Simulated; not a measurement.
# CoW3: one candidate structure, part 2 of 2

Where does CoW3 go from the start given, Cu3Au (L1_2) type (Pm-3m, No. 221)?

DFT PBE, scalar-relativistic, plane waves, PAW.

## 4. The relaxation

Contents of input.yaml:

```yaml
crystal:
  lattice:
    - [3.8981627789, 0.0, 0.0]
    - [0.0, 3.8981627789, 0.0]
    - [0.0, 0.0, 3.8981627789]
  atoms:
    - { symbol: Co, position: [0.0, 0.0, 0.0], spin: 0.51 }
    - { symbol: W, position: [0.0, 0.5, 0.5] }
    - { symbol: W, position: [0.5, 0.0, 0.5] }
    - { symbol: W, position: [0.5, 0.5, 0.0] }
basis:
  ecutwfc: 420
kpoints:
  mp_grid: { grid: [12, 12, 12] }
hamiltonian:
  xc: pbe
scf:
  occupations: { method: gaussian, width: 0.1 }
output:
  forces: true
  stress: true
  eigenvalues: true
  populations: true
magnetization:
  spin_polarized: true
relax:
  adjacent_minimum: "off"
  f_tol: 0.01
  max_steps: 80
  cell: { stress_tol: 0.05 }
```

Command:

```console
> dft run input.yaml --threads 1 --pin off --max-ram 2560MiB --backend cpu --events-out ev --progress --plain --runs-dir out
```

Standard output (excerpt; [...] marks lines left out):

```text
Warning: RAYON_NUM_THREADS=1 ignored (pool sized by the plan → 1); use --threads N
[...]
Pseudopotentials: kind: paw
Pseudopotential: Co, paw, valence charge 17, recommended cutoff 420 eV (normal), Co.paw
Pseudopotential: W, paw, valence charge 14, recommended cutoff 420 eV (normal), W.paw
Functional definition: PBE
[...]
Crystal: 4 atoms, lattice volume = 59.235 Å³
Basis set: ecut = 420 eV, 1189 PW (Γ), exchange–correlation on 54×54×54 points (8 copies of the dense FFT grid, shifted against one another)
Bands: 36, of which v1, the nominal top of the filled ones, is band 30 counted from 1 (29 counted from 0)
Symmetry: 48 space group operations
Space group: Pm-3m (ITA 221), of the structure as read, at distance tolerance 3.9e-5 Å
Magnetic group: BNS 221.92 (UNI 1594), of the structure as read, at distance tolerance 3.9e-5 Å
k-points: 84 of 1728
[...]
Starting moments: Σ|m| = 0.51 μB on 1 of 4 sites
[...]
WARN: the starting moments were not kept: the SCF closed with an absolute magnetisation of 1.2e-5 μB, where they sum to 0.51 μB in size (1 site). That is at most 0.1 of that sum. Measured as dr2_m measures the in/out step, that magnetisation stands 2.5e-10 eV from none, at or under the [...]
--- Stress (GPa, compression-positive) ---
        0.000316      -0.000000      -0.000000
        0.000000       0.000316       0.000000
        0.000000       0.000000       0.000316
  P = ⅓ Tr σ = 0.0003 GPa (0.003 kbar)
--- Band table (eV; the first three rows and the last of 168) ---
[...]
--- Relaxed structure (3 steps of the walk, 2 accepted, 1 SCFs on fresh bases) ---
  F+E_penalty+E_count = -36279.59451560 eV   max|allowed force component| = 3.642e-29 eV/Å   (the final SCF, on the basis selected at the relaxed cell)
  cell:  # Å, volume = 59.2758 Å³
    - [3.8990522509669776, 0.0, 0.0]
    - [0.0, 3.8990522509669776, 0.0]
    - [0.0, 0.0, 3.8990522509669776]
  atoms:
    - { symbol: Co, position: [-4.493458020499343e-47, 5.61682252562418e-48, 1.0765576507446342e-47] }
    - { symbol: W, position: [-1.4978193401664473e-47, 0.5, 0.5] }
    - { symbol: W, position: [0.5, -1.3105919226456416e-47, 0.5] }
    - { symbol: W, position: [0.5, 0.5, -4.2126168942181343e-48] }
--- Löwdin populations: 4 sites ---
  site symbol       q [e]    m [muB]
     0     Co     16.6734     0.0000
     1      W     13.9094     0.0000
     2      W     13.9094     0.0000
     3      W     13.9094     0.0000
  spilling = 0.010139 (of n_electrons = 59.000000)
```

Run time: 1.7 min. Hardware: 1 thread of Intel Xeon Platinum 8488C (Sapphire Rapids), shared host; peak memory 0.58 GiB.

Step by step:

```
step  energy from step 1 (eV/cell)  largest force component (eV/Å)  pressure (GPa)  volume (Å³)
   1                        0.0000                          0.0000            0.19        59.24
   2                        0.0001                          0.0000           -0.32        59.35
   3                        0.0000                          0.0000            0.00        59.28
   4                        0.0000                          0.0000            0.00        59.28
```

Step 1 is the start. Step 4 repeats the geometry before it on a plane-wave basis chosen anew for that cell, so its energy need not be comparable with the rows above. Step 2 was tried and not accepted.

|  | before | after | change |
| --- | --- | --- | --- |
| a (Å) | 3.898 | 3.899 | 0.0 % |
| b (Å) | 3.898 | 3.899 | 0.0 % |
| c (Å) | 3.898 | 3.899 | 0.0 % |
| volume (Å³/atom) | 14.81 | 14.82 | +0.1 % |
| shortest distance (Å) | 2.756 | 2.757 | 0.0 % |
| space group (0.01 Å) | Pm-3m | Pm-3m | same |

Forces and stress were held to the start's 48 operations: a distortion of lower symmetry was not tested.

Site by site:

```tsv
atom	Löwdin electrons
Co1	16.67
W2	13.91
W3	13.91
W4	13.91
```

The Löwdin counts miss 0.60 of the 59 electrons, which the atomic orbitals do not span, so they are no charges.

## 5. Reference for the rattle test

Contents of input.yaml:

```yaml
crystal:
  lattice:
    - [-3.899052251, 0.0, 0.0]
    - [0.0, 0.0, -3.899052251]
    - [0.0, -7.7981045019, 0.0]
  atoms:
    - { symbol: Co, position: [0.0, 1.0, 1.0] }
    - { symbol: Co, position: [0.0, 1.0, 0.5] }
    - { symbol: W, position: [0.0, 0.5, 0.75] }
    - { symbol: W, position: [0.0, 0.5, 0.25] }
    - { symbol: W, position: [0.5, 0.5, 0.5] }
    - { symbol: W, position: [0.5, 0.5, 0.0] }
    - { symbol: W, position: [0.5, 0.0, 0.75] }
    - { symbol: W, position: [0.5, 0.0, 0.25] }
basis:
  ecutwfc: 420
kpoints:
  mp_grid: { grid: [6, 6, 4] }
hamiltonian:
  xc: pbe
scf:
  occupations: { method: gaussian, width: 0.1 }
output:
  forces: true
  stress: true
  eigenvalues: true
```

Command:

```console
> dft run input.yaml --threads 1 --pin off --max-ram 2560MiB --backend cpu --events-out ev --progress --plain --runs-dir out
```

Standard output (excerpt; [...] marks lines left out):

```text
[...]
SCF converged after 8 iterations
Free energy (F): -72559.190435 eV
[...]
E sigma→0 (E₀):  -72559.168219 eV
Entropy (-TS):   -0.044432 eV (-5.554 meV/atom)
Fermi energy:    21.049776 eV
[...]
--- Forces (eV/Å), atoms counted from 1 ---
  atom   1  Co     0.00000000    -0.00000000    -0.00000000
  atom   2  Co     0.00000000    -0.00000000    -0.00000000
  atom   3  W      0.00000000     0.00000000     0.00000000
  atom   4  W      0.00000000     0.00000000     0.00000000
  atom   5  W     -0.00000000     0.00000000    -0.00000000
  atom   6  W     -0.00000000     0.00000000    -0.00000000
  atom   7  W     -0.00000000     0.00000000     0.00000000
  atom   8  W      0.00000000     0.00000000     0.00000000
[...]
--- Stress (GPa, compression-positive) ---
       -0.014852       0.000000       0.000000
        0.000000       0.205582       0.000000
        0.000000       0.000000      -0.014852
  P = ⅓ Tr σ = 0.0586 GPa (0.586 kbar)
--- Band table (eV; the first three rows and the last of 30) ---
[...]
```

Run time: 10 s. Hardware: 1 thread of Intel Xeon Platinum 8488C (Sapphire Rapids), shared host; peak memory 0.53 GiB.

The cell is 2 times the relaxed one, so that distortions of longer period can show.

## 6. Rattled and relaxed without symmetry

Atoms are moved at random (σ = 0.05 Å a coordinate) and the cell is strained at random by about 1.5 %.

Contents of input.yaml:

```yaml
crystal:
  lattice:
    - [-3.9394354975, 0.0278091669, 0.0306728395]
    - [0.0306728395, -0.0490264611, -3.9641314653]
    - [0.0556183339, -7.6760528841, -0.0980529223]
  atoms:
    - { symbol: Co, position: [-0.0145662688, 0.9991366554, 1.011490082] }
    - { symbol: Co, position: [-0.0044694488, 1.015579532, 0.4916674325] }
    - { symbol: W, position: [0.0159457345, 0.4922236204, 0.7457183977] }
    - { symbol: W, position: [-0.0151961388, 0.4841712014, 0.2505228759] }
    - { symbol: W, position: [0.4961327354, 0.4993303271, 0.4969200681] }
    - { symbol: W, position: [0.4894307913, 0.5148108644, -0.0049276157] }
    - { symbol: W, position: [0.5246540067, -0.0018967058, 0.7542373178] }
    - { symbol: W, position: [0.5080685885, -0.003355495, 0.2543714416] }
basis:
  ecutwfc: 420
kpoints:
  mp_grid: { grid: [6, 6, 4] }
hamiltonian:
  xc: pbe
scf:
  occupations: { method: gaussian, width: 0.1 }
output:
  forces: true
  stress: true
  eigenvalues: true
relax:
  adjacent_minimum: "off"
  f_tol: 0.015
  max_steps: 120
  cell: { stress_tol: 0.15 }
```

Command:

```console
> dft run input.yaml --threads 1 --pin off --max-ram 2560MiB --backend cpu --events-out ev --progress --plain --runs-dir out
```

Standard output:

```text
Warning: RAYON_NUM_THREADS=1 ignored (pool sized by the plan → 1); use --threads N
Engine: dft, x86_64-unknown-linux-gnu
Pseudopotentials: kind: paw
Pseudopotential: Co, paw, valence charge 17, recommended cutoff 420 eV (normal), Co.paw
Pseudopotential: W, paw, valence charge 14, recommended cutoff 420 eV (normal), W.paw
Functional definition: PBE
  parameter kappa = 0.804
  parameter beta = 0.06672455060314922
  exchange = pbe_x(kappa = kappa, mu = beta*pi^2/3)
  correlation = pbe_c(beta = beta)
Crystal: 8 atoms, lattice volume = 119.840 Å³
Basis set: ecut = 420 eV, 2359 PW (Γ), exchange–correlation on 54×54×108 points (8 copies of the dense FFT grid, shifted against one another)
Bands: 71, of which v1, the nominal top of the filled ones, is band 59 counted from 1 (58 counted from 0)
Symmetry: 1 space group operations
Space group: P1 (ITA 1), of the structure as read, at distance tolerance 4.9e-5 Å
k-points: 76 of 144 (time reversal used)
Non-local potential: Co, projectors of the file, l = 0: 3, l = 1: 2, l = 2: 3, l = 3: 1
Non-local potential: W, projectors of the file, l = 0: 3, l = 1: 2, l = 2: 2, l = 3: 1
PAW form: soft (Blöchl's): semilocal exchange-correlation on the pseudo side does not see the compensation charge
PAW one-centre angular grid: Co, 590 points (default); XC on 64 Gauss nodes
PAW one-centre angular grid: W, 590 points (default); XC on 64 Gauss nodes
Initial density: superposition of atomic densities (neutral atoms: chi_scale 0, normalization atom), corrected by the library's trained network
Initial wavefunctions: pseudopotential atomic-orbital guess
Functional: x = pbe(κ = 0.804, μ = 0.2195149727645171), c = pbe(β = 0.06672455060314922)
SCF iter   1: F=—  HF=-72558.875596 eV  |F-HF|=—  |Δ(HF+E_count)|=         —  Δρ=2.00e-2  dr2=4.51e-1  ethr=1.77e-3  ⟨swp⟩=4.8  Hψ=17631  notcnv=0
preconditioner: auto → Kerker (q_TF=auto, 2.721 Å⁻¹)  [metal: Δε(μ)=0.006 eV  Ē_g=4.438 eV  σ=0.100 eV  W_gap=0.03  n_scr=38 (ndim 8)  ℏωp=24.9 eV  f_vac=0.000  D(μ)=8.87/eV (n_scr^D=106)]
SCF iter   2: F=—  HF=-72558.861782 eV  |F-HF|=—  |Δ(HF+E_count)|=   1.38e-2  Δρ=8.70e-3  dr2=1.02e-1  ethr=3.83e-4  ⟨swp⟩=1.1  Hψ=6243  notcnv=0  defer=1
SCF iter   3: F=—  HF=-72558.857208 eV  |F-HF|=—  |Δ(HF+E_count)|=   4.57e-3  Δρ=1.15e-3  dr2=2.69e-3  ethr=8.60e-5  ⟨swp⟩=1.0  Hψ=5053  notcnv=0  defer=1
SCF iter   4: F=—  HF=-72558.857163 eV  |F-HF|=—  |Δ(HF+E_count)|=   4.46e-5  Δρ=3.46e-4  dr2=8.79e-5  ethr=2.28e-6  ⟨swp⟩=1.7  Hψ=5623  notcnv=0  defer=1
SCF iter   5: F=—  HF=-72558.857163 eV  |F-HF|=—  |Δ(HF+E_count)|=   4.20e-7  Δρ=1.47e-4  dr2=7.85e-6  ethr=7.45e-8  ⟨swp⟩=2.0  Hψ=9491  notcnv=0  defer=1
SCF iter   6: F=—  HF=-72558.857161 eV  |F-HF|=—  |Δ(HF+E_count)|=   2.19e-6  Δρ=5.55e-5  dr2=3.19e-6  ethr=6.65e-9  ⟨swp⟩=2.0  Hψ=9541  notcnv=0  defer=1
SCF iter   7: F=—  HF=-72558.857161 eV  |F-HF|=—  |Δ(HF+E_count)|=   1.16e-7  Δρ=1.09e-5  dr2=1.81e-7  ethr=2.71e-9  ⟨swp⟩=2.0  Hψ=5278  notcnv=0  defer=1
SCF iter   8: F=-72558.857161 eV  HF=-72558.857161 eV  |F-HF|=1.47e-8  |Δ(HF+E_count)|=   2.27e-8  Δρ=5.83e-6  dr2=2.06e-8  ethr=8.47e-11  ⟨swp⟩=8.6  Hψ=19520  notcnv=0
SCF 1 converged in 8 iterations: F = -72558.857161 eV  dr2 = 2.06e-8
relax step   1: F+E_penalty+E_count = -72558.85716135 eV  Δ(F+E_penalty+E_count) = +0.000e0 eV  max|allowed force component| = 9.976e-1 eV/Å  Δτ_max = 0.0000 Å  P = -1.323 GPa  Ω = 119.840 Å³  (8 SCF iters, dr2 threshold 1.00e-7 eV, accepted)
Crystal: 8 atoms, lattice volume = 114.844 Å³
Basis set: ecut = 420 eV, 2275 PW (Γ), exchange–correlation on 54×54×108 points (8 copies of the dense FFT grid, shifted against one another)
Initial density: handed on by an earlier stage of this run
Initial wavefunctions: those handed on with the density
iter 1 solved again at ethr=1.82e-3 eV; its pass at ethr=3.10e-3 eV (dr2=2.14e0 eV) is discarded
SCF iter   1: F=—  HF=-72559.176553 eV  |F-HF|=—  |Δ(HF+E_count)|=         —  Δρ=2.55e-2  dr2=2.15e0  ethr=1.82e-3  ⟨swp⟩=1.1  Hψ=26665  notcnv=0
preconditioner: auto → Kerker (q_TF=auto, 2.741 Å⁻¹)  [metal: Δε(μ)=0.014 eV  Ē_g=4.685 eV  σ=0.100 eV  W_gap=0.08  n_scr=38 (ndim 8)  ℏωp=25.5 eV  f_vac=0.000  D(μ)=8.07/eV (n_scr^D=76)]
SCF iter   2: F=—  HF=-72559.049669 eV  |F-HF|=—  |Δ(HF+E_count)|=   1.27e-1  Δρ=1.44e-2  dr2=7.46e-1  ethr=1.82e-3  ⟨swp⟩=1.0  Hψ=5396  notcnv=0
SCF iter   3: F=—  HF=-72558.971881 eV  |F-HF|=—  |Δ(HF+E_count)|=   7.78e-2  Δρ=1.74e-3  dr2=4.38e-3  ethr=6.32e-4  ⟨swp⟩=2.4  Hψ=7483  notcnv=0  defer=15
SCF iter   4: F=—  HF=-72558.971402 eV  |F-HF|=—  |Δ(HF+E_count)|=   4.79e-4  Δρ=1.14e-3  dr2=1.17e-3  ethr=3.71e-6  ⟨swp⟩=2.0  Hψ=7581  notcnv=0  defer=18
SCF iter   5: F=—  HF=-72558.971279 eV  |F-HF|=—  |Δ(HF+E_count)|=   1.23e-4  Δρ=2.51e-4  dr2=5.61e-5  ethr=9.91e-7  ⟨swp⟩=1.9  Hψ=5932  notcnv=0  defer=19
SCF iter   6: F=—  HF=-72558.971265 eV  |F-HF|=—  |Δ(HF+E_count)|=   1.45e-5  Δρ=1.39e-4  dr2=2.27e-5  ethr=4.76e-8  ⟨swp⟩=2.0  Hψ=9608  notcnv=0  defer=19
SCF iter   7: F=—  HF=-72558.971263 eV  |F-HF|=—  |Δ(HF+E_count)|=   1.32e-6  Δρ=7.00e-5  dr2=2.20e-6  ethr=1.92e-8  ⟨swp⟩=1.7  Hψ=5612  notcnv=0  defer=19
SCF iter   8: F=-72558.971263 eV  HF=-72558.971263 eV  |F-HF|=1.11e-7  |Δ(HF+E_count)|=   5.13e-7  Δρ=1.49e-5  dr2=2.02e-7  ethr=6.78e-10  ⟨swp⟩=7.9  Hψ=23549  notcnv=0
SCF 2 converged in 8 iterations: F = -72558.971263 eV  dr2 = 2.02e-7
relax step   2: F+E_penalty+E_count = -72558.97126285 eV  Δ(F+E_penalty+E_count) = -1.141e-1 eV  max|allowed force component| = 1.203e0 eV/Å  Δτ_max = 0.1554 Å  P = +10.118 GPa  Ω = 114.844 Å³  energy of the carried Pulay correction = +2.707e-3 eV  (8 SCF iters, dr2 threshold 8.00e-7 eV, accepted)
Crystal: 8 atoms, lattice volume = 119.058 Å³
Basis set: ecut = 420 eV, 2341 PW (Γ), exchange–correlation on 54×54×108 points (8 copies of the dense FFT grid, shifted against one another)
iter 1 solved again at ethr=9.35e-5 eV; its pass at ethr=3.10e-3 eV (dr2=1.10e-1 eV) is discarded
SCF iter   1: F=—  HF=-72559.200317 eV  |F-HF|=—  |Δ(HF+E_count)|=         —  Δρ=9.09e-3  dr2=1.10e-1  ethr=9.35e-5  ⟨swp⟩=1.2  Hψ=24094  notcnv=0
preconditioner: auto → Kerker (q_TF=auto, 2.724 Å⁻¹)  [metal: Δε(μ)=0.028 eV  Ē_g=4.473 eV  σ=0.100 eV  W_gap=0.16  n_scr=38 (ndim 8)  ℏωp=25.0 eV  f_vac=0.000  D(μ)=9.00/eV (n_scr^D=116)]
SCF iter   2: F=—  HF=-72559.190591 eV  |F-HF|=—  |Δ(HF+E_count)|=   9.73e-3  Δρ=5.31e-3  dr2=4.07e-2  ethr=9.34e-5  ⟨swp⟩=1.0  Hψ=5396  notcnv=0
SCF iter   3: F=—  HF=-72559.184503 eV  |F-HF|=—  |Δ(HF+E_count)|=   6.09e-3  Δρ=6.54e-4  dr2=4.73e-4  ethr=3.45e-5  ⟨swp⟩=2.2  Hψ=6911  notcnv=0
SCF iter   4: F=—  HF=-72559.184439 eV  |F-HF|=—  |Δ(HF+E_count)|=   6.38e-5  Δρ=2.89e-4  dr2=4.32e-5  ethr=4.01e-7  ⟨swp⟩=2.1  Hψ=9858  notcnv=0
SCF iter   5: F=—  HF=-72559.184434 eV  |F-HF|=—  |Δ(HF+E_count)|=   4.94e-6  Δρ=7.60e-5  dr2=3.97e-6  ethr=3.66e-8  ⟨swp⟩=2.1  Hψ=9630  notcnv=0
SCF iter   6: F=—  HF=-72559.184434 eV  |F-HF|=—  |Δ(HF+E_count)|=   7.07e-7  Δρ=4.30e-5  dr2=1.63e-6  ethr=6.78e-10  ⟨swp⟩=8.5  Hψ=23976  notcnv=0
SCF iter   7: F=-72559.184433 eV  HF=-72559.184433 eV  |F-HF|=2.08e-7  |Δ(HF+E_count)|=   1.24e-7  Δρ=1.37e-5  dr2=2.82e-7  ethr=6.78e-10  ⟨swp⟩=4.2  Hψ=18336  notcnv=0
SCF 3 converged in 7 iterations: F = -72559.184433 eV  dr2 = 2.82e-7
relax step   3: F+E_penalty+E_count = -72559.18443322 eV  Δ(F+E_penalty+E_count) = -2.132e-1 eV  max|allowed force component| = 1.504e-2 eV/Å  Δτ_max = 0.0701 Å  P = -1.082 GPa  Ω = 119.058 Å³  energy of the carried Pulay correction = +4.164e-4 eV  (7 SCF iters, dr2 threshold 8.00e-7 eV, accepted)
[... 12 lines left out ...]
relax step   4: F+E_penalty+E_count = -72559.18727859 eV  Δ(F+E_penalty+E_count) = -2.845e-3 eV  max|allowed force component| = 1.597e-3 eV/Å  Δτ_max = 0.0017 Å  P = +0.021 GPa  Ω = 118.582 Å³  energy of the carried Pulay correction = +6.709e-4 eV  (6 SCF iters, dr2 threshold 8.00e-7 eV, accepted)
[... 12 lines left out ...]
relax step   5: F+E_penalty+E_count = -72559.19109054 eV  Δ(F+E_penalty+E_count) = -3.812e-3 eV  max|allowed force component| = 6.110e-4 eV/Å  Δτ_max = 0.0001 Å  P = -0.061 GPa  Ω = 118.600 Å³  energy of the carried Pulay correction = +6.613e-4 eV  (6 SCF iters, dr2 threshold 2.16e-7 eV, accepted)
[... 12 lines left out ...]
relax step   6: F+E_penalty+E_count = -72559.19068292 eV  Δ(F+E_penalty+E_count) = +4.076e-4 eV  max|allowed force component| = 5.667e-4 eV/Å  Δτ_max = 0.0001 Å  P = +0.055 GPa  Ω = 118.546 Å³  energy of the carried Pulay correction = +6.904e-4 eV  (7 SCF iters, rejected (line search))
Crystal: 8 atoms, lattice volume = 118.574 Å³
iter 1 solved again at ethr=1.59e-6 eV; its pass at ethr=3.10e-3 eV (dr2=1.87e-3 eV) is discarded
SCF iter   1: F=—  HF=-72559.191488 eV  |F-HF|=—  |Δ(HF+E_count)|=         —  Δρ=1.24e-3  dr2=1.85e-3  ethr=1.59e-6  ⟨swp⟩=2.5  Hψ=26059  notcnv=0
preconditioner: auto → Kerker (q_TF=auto, 2.726 Å⁻¹)  [metal: Δε(μ)=0.011 eV  Ē_g=4.501 eV  σ=0.100 eV  W_gap=0.06  n_scr=38 (ndim 8)  ℏωp=25.1 eV  f_vac=0.000  D(μ)=8.64/eV (n_scr^D=100)]
SCF iter   2: F=—  HF=-72559.191349 eV  |F-HF|=—  |Δ(HF+E_count)|=   1.39e-4  Δρ=6.98e-4  dr2=5.19e-4  ethr=1.57e-6  ⟨swp⟩=1.1  Hψ=5412  notcnv=0
SCF iter   3: F=—  HF=-72559.191306 eV  |F-HF|=—  |Δ(HF+E_count)|=   4.34e-5  Δρ=9.90e-5  dr2=5.23e-6  ethr=4.39e-7  ⟨swp⟩=2.0  Hψ=6711  notcnv=0
SCF iter   4: F=—  HF=-72559.191263 eV  |F-HF|=—  |Δ(HF+E_count)|=   4.26e-5  Δρ=2.58e-5  dr2=3.08e-7  ethr=4.43e-9  ⟨swp⟩=2.0  Hψ=7553  notcnv=0
SCF iter   5: F=—  HF=-72559.191263 eV  |F-HF|=—  |Δ(HF+E_count)|=   1.69e-8  Δρ=6.26e-6  dr2=2.00e-8  ethr=2.61e-10  ⟨swp⟩=2.1  Hψ=9542  notcnv=0
SCF iter   6: F=—  HF=-72559.191263 eV  |F-HF|=—  |Δ(HF+E_count)|=   4.93e-9  Δρ=9.26e-7  dr2=1.12e-9  ethr=1.70e-11  ⟨swp⟩=2.0  Hψ=7600  notcnv=0
SCF iter   7: F=-72559.191263 eV  HF=-72559.191263 eV  |F-HF|=8.73e-11  |Δ(HF+E_count)|=  1.60e-10  Δρ=3.64e-7  dr2=1.10e-10  ethr=1.00e-12  ⟨swp⟩=4.3  Hψ=18244  notcnv=0
SCF 7 converged in 7 iterations: F = -72559.191263 eV  dr2 = 1.10e-10
relax step   7: F+E_penalty+E_count = -72559.19126324 eV  Δ(F+E_penalty+E_count) = -1.727e-4 eV  max|allowed force component| = 1.540e-4 eV/Å  Δτ_max = 0.0001 Å  P = -0.003 GPa  Ω = 118.574 Å³  energy of the carried Pulay correction = +6.756e-4 eV  (7 SCF iters, accepted)
Initial wavefunctions: pseudopotential atomic-orbital guess (no wavefunctions were taken with the density)
iter 1 solved again at ethr=1.99e-7 eV; its pass at ethr=3.10e-3 eV (dr2=2.35e-4 eV) is discarded
SCF iter   1: F=—  HF=-72559.190809 eV  |F-HF|=—  |Δ(HF+E_count)|=         —  Δρ=2.64e-4  dr2=3.12e-6  ethr=1.99e-7  ⟨swp⟩=3.8  Hψ=31505  notcnv=0
preconditioner: auto → Kerker (q_TF=auto, 2.726 Å⁻¹)  [metal: Δε(μ)=0.010 eV  Ē_g=4.501 eV  σ=0.100 eV  W_gap=0.05  n_scr=38 (ndim 8)  ℏωp=25.1 eV  f_vac=0.000  D(μ)=8.62/eV (n_scr^D=100)]
SCF iter   2: F=—  HF=-72559.190864 eV  |F-HF|=—  |Δ(HF+E_count)|=   5.52e-5  Δρ=1.35e-4  dr2=8.81e-7  ethr=2.64e-9  ⟨swp⟩=2.0  Hψ=6865  notcnv=0
SCF iter   3: F=—  HF=-72559.190896 eV  |F-HF|=—  |Δ(HF+E_count)|=   3.16e-5  Δρ=6.03e-6  dr2=2.02e-8  ethr=7.47e-10  ⟨swp⟩=2.7  Hψ=8541  notcnv=0
SCF iter   4: F=—  HF=-72559.190896 eV  |F-HF|=—  |Δ(HF+E_count)|=   7.17e-9  Δρ=1.72e-6  dr2=2.35e-9  ethr=1.71e-11  ⟨swp⟩=1.9  Hψ=6050  notcnv=0
iter 5 did not close the SCF: its close was put off for the readings that it lacked (scf_convergence_deferred on its scf_iter line)
SCF iter   5: F=-72559.190896 eV  HF=-72559.190896 eV  |F-HF|=4.37e-11  |Δ(HF+E_count)|=  5.82e-11  Δρ=2.32e-7  dr2=5.55e-11  ethr=2.00e-12  ⟨swp⟩=1.4  Hψ=5547  notcnv=0
```

Wall time 6.7 min (1 thread of Intel Xeon Platinum 8488C (Sapphire Rapids), shared host).

It was stopped at the time limit.

## 7. Results

What follows sums up all 2 parts. Changes of volume or cell count from the first structure of part 1.

Formation energies count from the elements, computed with the same settings in runs not shown here.

| quantity | value |
| --- | --- |
| cell | a = 3.899 Å, b = 3.899 Å, c = 3.899 Å, α = 90.00°, β = 90.00°, γ = 90.00° |
| space group | Pm-3m (No. 221) |
| volume | 14.82 Å³/atom |
| gap on the mesh | none (metal) |
| formation energy from the elements | +0.261 eV/atom |

**Reading.** The space group stayed Pm-3m, and from the first guess the volume went from 14.19 to 14.82 Å³/atom. The formation energy of +0.26 eV/atom is positive, so the elements lie lower than this structure; another structure of the compound can lie lower. Spin-orbit coupling is left out for W.
